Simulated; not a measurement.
# Tl11S12: the cost of one run

Program: an electronic-structure code. Level of theory: DFT PBE, scalar-relativistic, plane waves, PAW. These are calculated values, not measurements.

3 further runs of the same task are left out: 2 that didn't finish, 1 set aside as unsound or not needed.

### Step 1. Starting point

It takes space group I-42m (No. 121, tetragonal). The conventional cell has a = 7.996 Å, b = 7.996 Å, c = 20.914 Å, α = 90.00°, β = 90.00°, γ = 90.00°. Tl (site symmetry 2mm) has 4 S at 2.60 Å as nearest neighbours. Around Tl (site symmetry -42m) lie 4 S at 2.60 Å. Tl (site symmetry 222) is surrounded by 8 S at 3.44 Å and 2 Tl at 3.49 Å. Tl (site symmetry 2) is surrounded by 8 S at 3.44 Å and 2 Tl at 3.49 Å. Around S (site symmetry m) lie 5 Tl at 2.60 to 3.44 Å. Around S (site symmetry m) lie 6 Tl at 2.60 to 3.44 Å.

The input asks for a charge of -1 e on the cell.

Structure file:

```
CELL_PARAMETERS angstrom
0.00000 7.99583 0.00000
7.99583 0.00000 0.00000
-3.99791 -3.99791 -10.45690
ATOMIC_POSITIONS crystal
Tl 0.41667 0.91667 0.83333
Tl 0.08333 0.58333 0.16667
Tl 0.25000 0.75000 0.50000
Tl 0.91667 0.41667 0.83333
Tl 0.58333 0.08333 0.16667
Tl 0.25000 0.25000 0.50000
Tl 0.91667 0.91667 0.83333
Tl 0.58333 0.58333 0.16667
Tl 0.08333 0.08333 0.16667
Tl 0.75000 0.75000 0.50000
Tl 0.41667 0.41667 0.83333
S 0.00363 0.50363 0.66667
S 0.67030 0.17030 0.00000
S 0.33697 0.83697 0.33333
S 0.50363 0.66303 0.66667
S 0.17030 0.32970 0.00000
S 0.83697 0.99637 0.33333
S 0.99637 0.49637 0.33333
S 0.66303 0.16303 0.66667
S 0.32970 0.82970 0.00000
S 0.49637 0.33697 0.33333
S 0.16303 0.00363 0.66667
S 0.82970 0.67030 0.00000
```

It is built from the cell relaxed beforehand with the same method (27.86 Å³/atom).

### Step 2. The vacancy and the jump

The supercell lacks one Tl atom, at fractional position (0.750, 0.250, 0.500), and holds 23 atoms and a charge of -1 e on a uniform background. Atom 4 (Tl), 3.49 Å away, is to jump into the empty site. The cell is fixed.

### Step 3. Relaxing around the vacancy

File input.yaml:

```yaml
crystal:
  lattice:
    - [0.0, 7.9958288686, 0.0]
    - [7.9958288686, 0.0, 0.0]
    - [-3.9979144343, -3.9979144343, -10.4568987471]
  atoms:
    - { symbol: Tl, position: [0.4166666667, 0.9166666667, 0.8333333333] }
    - { symbol: Tl, position: [0.0833333333, 0.5833333333, 0.1666666667] }
    - { symbol: Tl, position: [0.25, 0.75, 0.5] }
    - { symbol: Tl, position: [0.9166666667, 0.4166666667, 0.8333333333] }
    - { symbol: Tl, position: [0.5833333333, 0.0833333333, 0.1666666667] }
    - { symbol: Tl, position: [0.25, 0.25, 0.5] }
    - { symbol: Tl, position: [0.9166666667, 0.9166666667, 0.8333333333] }
    - { symbol: Tl, position: [0.5833333333, 0.5833333333, 0.1666666667] }
    - { symbol: Tl, position: [0.0833333333, 0.0833333333, 0.1666666667] }
    - { symbol: Tl, position: [0.75, 0.75, 0.5] }
    - { symbol: Tl, position: [0.4166666667, 0.4166666667, 0.8333333333] }
    - { symbol: S, position: [0.0036345671, 0.5036345671, 0.6666666667] }
    - { symbol: S, position: [0.6703012338, 0.1703012338, 0.0] }
    - { symbol: S, position: [0.3369679005, 0.8369679005, 0.3333333333] }
    - { symbol: S, position: [0.5036345671, 0.6630320995, 0.6666666667] }
    - { symbol: S, position: [0.1703012338, 0.3296987662, 1.0] }
    - { symbol: S, position: [0.8369679005, 0.9963654329, 0.3333333333] }
    - { symbol: S, position: [0.9963654329, 0.4963654329, 0.3333333333] }
    - { symbol: S, position: [0.6630320995, 0.1630320995, 0.6666666667] }
    - { symbol: S, position: [0.3296987662, 0.8296987662, 1.0] }
    - { symbol: S, position: [0.4963654329, 0.3369679005, 0.3333333333] }
    - { symbol: S, position: [0.1630320995, 0.0036345671, 0.6666666667] }
    - { symbol: S, position: [0.8296987662, 0.6703012338, 1.0] }
total_charge: -1
basis:
  ecutwfc: 420
kpoints:
  mp_grid: { grid: [4, 4, 4] }
hamiltonian:
  xc: pbe
scf:
  occupations: { method: gaussian, width: 0.05 }
output:
  forces: true
  stress: true
  eigenvalues: true
relax:
  adjacent_minimum: "off"
  f_tol: 0.02
  max_steps: 50
```

Started as:

```bash
$ dft run input.yaml --threads 4 --pin off --max-ram 9216MiB --backend cpu --events-out ev --progress --plain --runs-dir out
```

Q: Estimate wall time and peak memory on 4 threads of Arm Neoverse V2, shared host.

About 2.8 min, with a peak of 2.2 GiB.
